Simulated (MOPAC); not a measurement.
**SnSiNH7O (SMILES [OH][SnH2][NH][SiH3]) at PM3 (COSMO ε = 20)**

Aim: a structure relaxation of SnSiNH7O. 

The results are computed with MOPAC 23.2.5.

7 further runs of the same task are left out: 1 that didn't finish, 6 set aside as unsound or not needed.

**1. The molecule**

SnSiNH7O has 11 atoms, charge 0, and is taken as a singlet. SMILES: `[OH][SnH2][NH][SiH3]`. The shape comes from GFN2-xTB, which is rough for such elements, and wasn't checked as a minimum. This is one conformer, not always the lowest. The run starts from this shape.

Bond lengths: O1–Sn2 1.926 Å, Sn2–N3 2.010 Å, N3–Si4 1.734 Å, O1–H5 0.956 Å, Sn2–H6 1.678 Å, Sn2–H7 1.667 Å, N3–H8 1.008 Å, Si4–H9 1.467 Å, Si4–H10 1.461 Å, Si4–H11 1.459 Å. Some angles: O1–Sn2–N3 105.7°, Sn2–N3–Si4 128.2°, O1–Sn2–H6 110.2°, O1–Sn2–H7 102.4°, N3–Sn2–H6 107.0°, N3–Sn2–H7 117.7°, Sn2–O1–H5 116.2°, Sn2–N3–H8 112.1°, Si4–N3–H8 113.0°, N3–Si4–H9 112.7°.

**2. A structure relaxation at PM3 (COSMO ε = 20)**

mol.xyz

```xyz
11
H7NOSiSn
O     -1.384170     1.601160     1.210460
Sn    -0.250710     1.524020    -0.345290
N     -0.002020    -0.431270    -0.740580
Si     0.735660    -1.642050     0.257210
H     -1.990140     0.870860     1.327570
H     -1.035340     2.195550    -1.668050
H      1.085960     2.393510     0.142200
H      0.118580    -0.606950    -1.726060
H      2.191590    -1.489600     0.347890
H      0.395600    -2.909760    -0.385260
H      0.134980    -1.505480     1.579890
```

calc.mop

```
PL ITRY=60 CYCLES=200 GNORM=0.05 EPS=20 DAMP=1.0 PULAY PM3 THREADS=1 AUX(PRECISION=6)
H7NOSiSn

O  -1.38417 1  1.60116 1  1.21046 1
Sn -0.25071 1  1.52402 1 -0.34529 1
N  -0.00202 1 -0.43127 1 -0.74058 1
Si  0.73566 1 -1.64205 1  0.25721 1
H  -1.99014 1  0.87086 1  1.32757 1
H  -1.03534 1  2.19555 1 -1.66805 1
H   1.08596 1  2.39351 1  0.14220 1
H   0.11858 1 -0.60695 1 -1.72606 1
H   2.19159 1 -1.48960 1  0.34789 1
H   0.39560 1 -2.90976 1 -0.38526 1
H   0.13498 1 -1.50548 1  1.57989 1
```

Started as:

```sh
$ obabel mol.xyz -omop -xk "PL ITRY=60 CYCLES=200 GNORM=0.05 EPS=20 DAMP=1.0 PULAY PM3 THREADS=1 AUX(PRECISION=6)" -O calc.mop
$ mopac calc.mop
```

calc.out:

```text
MOPAC v23.2.5
PM3 CALCULATION RESULTS

 *  PM3        - The PM3 Hamiltonian to be used
 *  EPS=20     - USE COSMO IMPLICIT SOLVATION MODEL
 *  PULAY      - PULAY'S METHOD TO BE USED IN SCF
 *  THREADS=1  - MULTI-THREADING NOT USED
 *  CYCLES=    - DO A MAXIMUM OF 200 STEPS
 *  GNORM      - EXIT WHEN GRADIENT NORM DROPS BELOW 0.050
 *  ITRY=      - DO A MAXIMUM OF    60 ITERATIONS FOR SCF
 *  DAMP=      - DAMP SCF OSCILLATIONS USING DAMP=  1.00
 *  AUX        - OUTPUT AUXILIARY INFORMATION
 *  PL         - MONITOR CONVERGENCE IN DENSITY MATRIX
PL ITRY=60 CYCLES=200 GNORM=0.05 EPS=20 DAMP=1.0 PULAY PM3 THREADS=1 AUX(PRECISION=6)
 H7NOSiSn

   ATOM   CHEMICAL          X               Y               Z
  NUMBER   SYMBOL      (ANGSTROMS)     (ANGSTROMS)     (ANGSTROMS)

     1       O         -1.38417000  *   1.60116000  *   1.21046000  *
     2      Sn         -0.25071000  *   1.52402000  *  -0.34529000  *
     3       N         -0.00202000  *  -0.43127000  *  -0.74058000  *
     4      Si          0.73566000  *  -1.64205000  *   0.25721000  *
     5       H         -1.99014000  *   0.87086000  *   1.32757000  *
     6       H         -1.03534000  *   2.19555000  *  -1.66805000  *
     7       H          1.08596000  *   2.39351000  *   0.14220000  *
     8       H          0.11858000  *  -0.60695000  *  -1.72606000  *
     9       H          2.19159000  *  -1.48960000  *   0.34789000  *
    10       H          0.39560000  *  -2.90976000  *  -0.38526000  *
    11       H          0.13498000  *  -1.50548000  *   1.57989000  *

          CARTESIAN COORDINATES

    NO.       ATOM           X           Y           Z

     1         O         -1.3842      1.6012      1.2105
     2        Sn         -0.2507      1.5240     -0.3453
     3         N         -0.0020     -0.4313     -0.7406
     4        Si          0.7357     -1.6421      0.2572
     5         H         -1.9901      0.8709      1.3276
     6         H         -1.0353      2.1955     -1.6681
     7         H          1.0860      2.3935      0.1422
     8         H          0.1186     -0.6070     -1.7261
     9         H          2.1916     -1.4896      0.3479
    10         H          0.3956     -2.9098     -0.3853
    11         H          0.1350     -1.5055      1.5799

           Empirical Formula: H7 N O Sn Si  =    11 atoms

      MOLECULAR POINT GROUP   :   C1

      RHF CALCULATION, NO. OF DOUBLY OCCUPIED LEVELS = 13

          Geometry optimization using EF
 ITERATION   1 PLS= 0.100E+01 0.000E+00 ENERGY     3127.125348 DELTAE 3027.1253476
 ITERATION   2 PLS= 0.106E+01 0.000E+00 ENERGY       22.928788 DELTAE-3104.1965597
 ITERATION   3 PLS= 0.971E-01 0.000E+00 ENERGY       -9.651815 DELTAE  -32.5806031
 ITERATION   4 PLS= 0.503E-01 0.000E+00 ENERGY      -36.838740 DELTAE  -27.1869252
 ITERATION   5 PLS= 0.103E-01 0.000E+00 ENERGY      -24.105457 DELTAE   12.7332829
 ITERATION   6 PLS= 0.369E-03 0.000E+00 ENERGY      -24.749104 DELTAE   -0.6436467
 ITERATION   7 PLS= 0.128E-03 0.000E+00 ENERGY      -25.132256 DELTAE   -0.3831518
 ITERATION   8 PLS= 0.138E-04 0.000E+00 ENERGY      -25.180600 DELTAE   -0.0483445
 ITERATION   9 PLS= 0.205E-05 0.000E+00 ENERGY      -25.187884 DELTAE   -0.0072831
 ITERATION  10 PLS= 0.172E-06 0.000E+00 ENERGY      -25.188336 DELTAE   -0.0004528
 ITERATION   1 PLS= 0.280E-07 0.000E+00 ENERGY      -30.536819 DELTAE -130.5368194
 ITERATION   2 PLS= 0.148E-01 0.000E+00 ENERGY      -30.984738 DELTAE   -0.4479185
 ITERATION   3 PLS= 0.780E-04 0.000E+00 ENERGY      -31.081190 DELTAE   -0.0964519
 ITERATION   4 PLS= 0.258E-04 0.000E+00 ENERGY      -31.136932 DELTAE   -0.0557426
 ITERATION   5 PLS= 0.508E-05 0.000E+00 ENERGY      -31.153774 DELTAE   -0.0168413
 ITERATION   6 PLS= 0.339E-06 0.000E+00 ENERGY      -31.154741 DELTAE   -0.0009670

          DIAGONAL MATRIX USED AS START HESSIAN

 CYCLE:     1 TIME:   0.035 TIME LEFT:  2.00D  GRAD.:    75.265 HEAT: -31.15479
 ITERATION   1 PLS= 0.193E-07 0.000E+00 ENERGY      -11.041782 DELTAE -111.0417818
 ITERATION   2 PLS= 0.167E-01 0.000E+00 ENERGY      -17.434855 DELTAE   -6.3930735
 ITERATION   3 PLS= 0.964E-03 0.000E+00 ENERGY      -18.338560 DELTAE   -0.9037046
 ITERATION   4 PLS= 0.174E-03 0.000E+00 ENERGY      -18.594725 DELTAE   -0.2561649
 ITERATION   5 PLS= 0.166E-04 0.000E+00 ENERGY      -18.632525 DELTAE   -0.0377998
 ITERATION   1 PLS= 0.269E-05 0.000E+00 ENERGY      -29.269620 DELTAE -129.2696202
 ITERATION   2 PLS= 0.794E-02 0.000E+00 ENERGY      -30.803723 DELTAE   -1.5341025
 ITERATION   3 PLS= 0.238E-03 0.000E+00 ENERGY      -31.034144 DELTAE   -0.2304213
 ITERATION   4 PLS= 0.456E-04 0.000E+00 ENERGY      -31.102156 DELTAE   -0.0680119
[... 791 lines of further cycles ...]
 ITERATION   3 PLS= 0.430E-08 0.000E+00 ENERGY      -36.378437 DELTAE   -0.0000057
 ITERATION   4 PLS= 0.115E-08 0.000E+00 ENERGY      -36.378439 DELTAE   -0.0000023
 ITERATION   1 PLS= 0.570E-10 0.000E+00 ENERGY      -36.374661 DELTAE -136.3746614
 ITERATION   2 PLS= 0.212E-04 0.000E+00 ENERGY      -36.374669 DELTAE   -0.0000072
 ITERATION   3 PLS= 0.123E-08 0.000E+00 ENERGY      -36.374670 DELTAE   -0.0000016
 ITERATION   4 PLS= 0.330E-09 0.000E+00 ENERGY      -36.374671 DELTAE   -0.0000007
 ITERATION   1 PLS= 0.192E-10 0.000E+00 ENERGY      -36.374653 DELTAE -136.3746529
 ITERATION   2 PLS= 0.108E-04 0.000E+00 ENERGY      -36.374655 DELTAE   -0.0000019
 ITERATION   3 PLS= 0.315E-09 0.000E+00 ENERGY      -36.374655 DELTAE   -0.0000004
 ITERATION   4 PLS= 0.823E-10 0.000E+00 ENERGY      -36.374655 DELTAE   -0.0000002

     TRUST RADIUS NOW LESS THAN  0.00010 OPTIMIZATION TERMINATING
      THE GEOMETRY MAY NOT BE COMPLETELY OPTIMIZED
      (TO CONTINUE, ADD 'LET DDMIN=0.0' TO THE KEYWORD LINE)
 ITERATION   1 PLS= 0.508E-11 0.000E+00 ENERGY      -36.392913 DELTAE -136.3929135
 ITERATION   2 PLS= 0.740E-03 0.000E+00 ENERGY      -36.411335 DELTAE   -0.0184216
 ITERATION   3 PLS= 0.238E-05 0.000E+00 ENERGY      -36.414436 DELTAE   -0.0031005
 ITERATION   4 PLS= 0.468E-06 0.000E+00 ENERGY      -36.415251 DELTAE   -0.0008156

 -------------------------------------------------------------------------------
 PL ITRY=60 CYCLES=200 GNORM=0.05 EPS=20 DAMP=1.0 PULAY PM3 THREADS=1 AUX(PRECISION=6)
 H7NOSiSn

     GEOMETRY OPTIMISED USING EIGENVECTOR FOLLOWING (EF).
     SCF FIELD WAS ACHIEVED

                              PM3 CALCULATION

          FINAL HEAT OF FORMATION =        -36.41530 KCAL/MOL =    -152.36162 KJ/MOL
          VAN DER WAALS AREA      =        143.54 SQUARE ANGSTROMS

          DIELECTRIC ENERGY       =         -0.29189 EV
          COSMO AREA              =        143.54 SQUARE ANGSTROMS
          COSMO VOLUME            =        141.27 CUBIC ANGSTROMS

          GRADIENT NORM           =          1.03862          =       0.31316 PER ATOM
          IONIZATION POTENTIAL    =          9.170460 EV
          HOMO LUMO ENERGIES (EV) =         -9.170 -0.567
          NO. OF FILLED LEVELS    =         13
          MOLECULAR WEIGHT        =        183.8369         POINT GROUP:  C1

          MOLECULAR DIMENSIONS (Angstroms)

            Atom       Atom       Distance
            H    10    H     6     5.77734
            H     5    H     9     4.62164
            H     7    H     8     3.48050

          SCF CALCULATIONS        =        164

          WALL-CLOCK TIME         =      2.223 SECONDS
          COMPUTATION TIME        =      1.049 SECONDS

   ATOM   CHEMICAL          X               Y               Z
  NUMBER   SYMBOL      (ANGSTROMS)     (ANGSTROMS)     (ANGSTROMS)

     1       O         -1.79021844  *   1.60403408  *   0.89818983  *
     2      Sn         -0.19509756  *   1.48892443  *  -0.26542416  *
     3       N         -0.11346167  *  -0.44167084  *  -0.77551208  *
     4      Si          0.84481684  *  -1.57683133  *   0.18871307  *
     5       H         -1.84643034  *   1.01151128  *   1.62916626  *
     6       H         -0.55937837  *   2.51565188  *  -1.54416618  *
     7       H          1.14729339  *   1.97123255  *   0.62345719  *
     8       H         -0.36818409  *  -0.71723403  *  -1.69795752  *
     9       H          2.25775625  *  -1.71024118  *  -0.29817378  *
    10       H          0.23703185  *  -2.94673914  *   0.16044809  *
    11       H          0.88666190  *  -1.11215641  *   1.61467820  *

                             CARTESIAN COORDINATES

   1    O       -1.790218441     1.604034077     0.898189831
   2   Sn       -0.195097562     1.488924429    -0.265424161
   3    N       -0.113461673    -0.441670837    -0.775512080
   4   Si        0.844816841    -1.576831335     0.188713073
   5    H       -1.846430339     1.011511277     1.629166263
   6    H       -0.559378372     2.515651881    -1.544166183
   7    H        1.147293389     1.971232555     0.623457188
   8    H       -0.368184095    -0.717234031    -1.697957517
   9    H        2.257756250    -1.710241175    -0.298173780
  10    H        0.237031850    -2.946739142     0.160448092
  11    H        0.886661897    -1.112156408     1.614678197

           Empirical Formula: H7 N O Sn Si  =    11 atoms

      MOLECULAR POINT GROUP   :   C1

                  EIGENVALUES
 -35.36134 -27.10261 -17.20090 -16.42252 -15.66672 -14.22418 -13.12366 -12.80393
 -12.17281 -11.80691 -11.28294 -10.85255  -9.17046  -0.56735   0.50241   0.84339
   1.08993   1.41602   1.92031   2.24789   2.43938   5.24249   5.58687

              NET ATOMIC CHARGES AND DIPOLE CONTRIBUTIONS

  ATOM NO.   TYPE          CHARGE      No. of ELECS.   s-Pop       p-Pop
    1          O          -0.669739        6.6697     1.78693     4.88281
    2         Sn           1.090807        2.9092     1.02692     1.88228
    3          N          -0.471141        5.4711     1.45950     4.01164
    4         Si           0.532944        3.4671     0.95105     2.51601
    5          H           0.230573        0.7694     0.76943
    6          H          -0.206166        1.2062     1.20617
    7          H          -0.228263        1.2283     1.22826
    8          H           0.103008        0.8970     0.89699
    9          H          -0.143947        1.1439     1.14395
   10          H          -0.124092        1.1241     1.12409
   11          H          -0.113986        1.1140     1.11399
 DIPOLE           X         Y         Z       TOTAL
 POINT-CHG.     2.037    -0.735    -1.006     2.388
 HYBRID         0.065    -0.621     0.051     0.626
 SUM            2.103    -1.356    -0.954     2.678

          ATOMIC ORBITAL ELECTRON POPULATIONS

     Atom    s        px        py        pz
    1  O   1.78693   1.68866   1.68801   1.50614
    2 Sn   1.02692   0.59689   0.64210   0.64328
    3  N   1.45950   1.67937   1.11687   1.21541
    4 Si   0.95105   0.83734   0.84067   0.83800
    5  H   0.76943
    6  H   1.20617
    7  H   1.22826
    8  H   0.89699
    9  H   1.14395
   10  H   1.12409
   11  H   1.11399

 *                    *
 * JOB ENDED NORMALLY *
 *                    *

 TOTAL JOB TIME:             2.23 SECONDS

 == MOPAC DONE ==
```

It took 2.5 s on 1 thread of Arm Neoverse N1, shared host.

The path in brief:

```tsv
step	energy from the first frame kept (eV)	largest force (eV/Å)
0	0.0000	1.8965
4	-0.1341	0.9269
8	-0.1640	0.0960
12	-0.1712	0.0701
16	-0.1762	0.0945
20	-0.1788	0.0960
24	-0.1799	0.0203
28	-0.1823	0.0208
32	-0.1855	0.0519
36	-0.1899	0.0403
40	-0.1986	0.0777
44	-0.2008	0.3187
48	-0.2112	0.2344
52	-0.2153	0.1648
56	-0.2204	0.0641
60	-0.2221	0.0180
64	-0.2232	0.0298
68	-0.2253	0.0357
72	-0.2257	0.0223
76	-0.2257	0.0225
80	-0.2258	0.0073
84	-0.2258	0.0314
87	-0.2279	0.0137
```

After the run. Bond lengths: O1–Sn2 1.978 Å, Sn2–N3 1.999 Å, N3–Si4 1.771 Å, O1–H5 0.943 Å, Sn2–H6 1.680 Å, Sn2–H7 1.681 Å, N3–H8 0.996 Å, Si4–H9 1.500 Å, Si4–H10 1.499 Å, Si4–H11 1.500 Å. Some angles: O1–Sn2–N3 103.8°, Sn2–N3–Si4 120.2°, O1–Sn2–H6 103.7°, O1–Sn2–H7 108.4°, N3–Sn2–H6 113.9°, N3–Sn2–H7 112.3°, Sn2–O1–H5 117.9°, Sn2–N3–H8 119.6°, Si4–N3–H8 117.7°, N3–Si4–H9 112.9°.

**3. Outcome**

At PM3 (COSMO ε = 20):

| quantity | value |
| --- | --- |
| dipole moment | 2.68 D |
| HOMO energy | -9.17 eV |
| LUMO energy | -0.57 eV |
| HOMO–LUMO gap | 8.60 eV |
| heat of formation | -36.4 kcal/mol |

At the final geometry: Bond lengths: O1–Sn2 1.978 Å, Sn2–N3 1.999 Å, N3–Si4 1.771 Å, O1–H5 0.943 Å, Sn2–H6 1.680 Å, Sn2–H7 1.681 Å, N3–H8 0.996 Å, Si4–H9 1.500 Å, Si4–H10 1.499 Å, Si4–H11 1.500 Å. Some angles: O1–Sn2–N3 103.8°, Sn2–N3–Si4 120.2°, O1–Sn2–H6 103.7°, O1–Sn2–H7 108.4°, N3–Sn2–H6 113.9°, N3–Sn2–H7 112.3°, Sn2–O1–H5 117.9°, Sn2–N3–H8 119.6°, Si4–N3–H8 117.7°, N3–Si4–H9 112.9°. The optimisation stopped short of its gradient threshold. The optimisation took 87 steps and changed the energy by -0.228 eV.
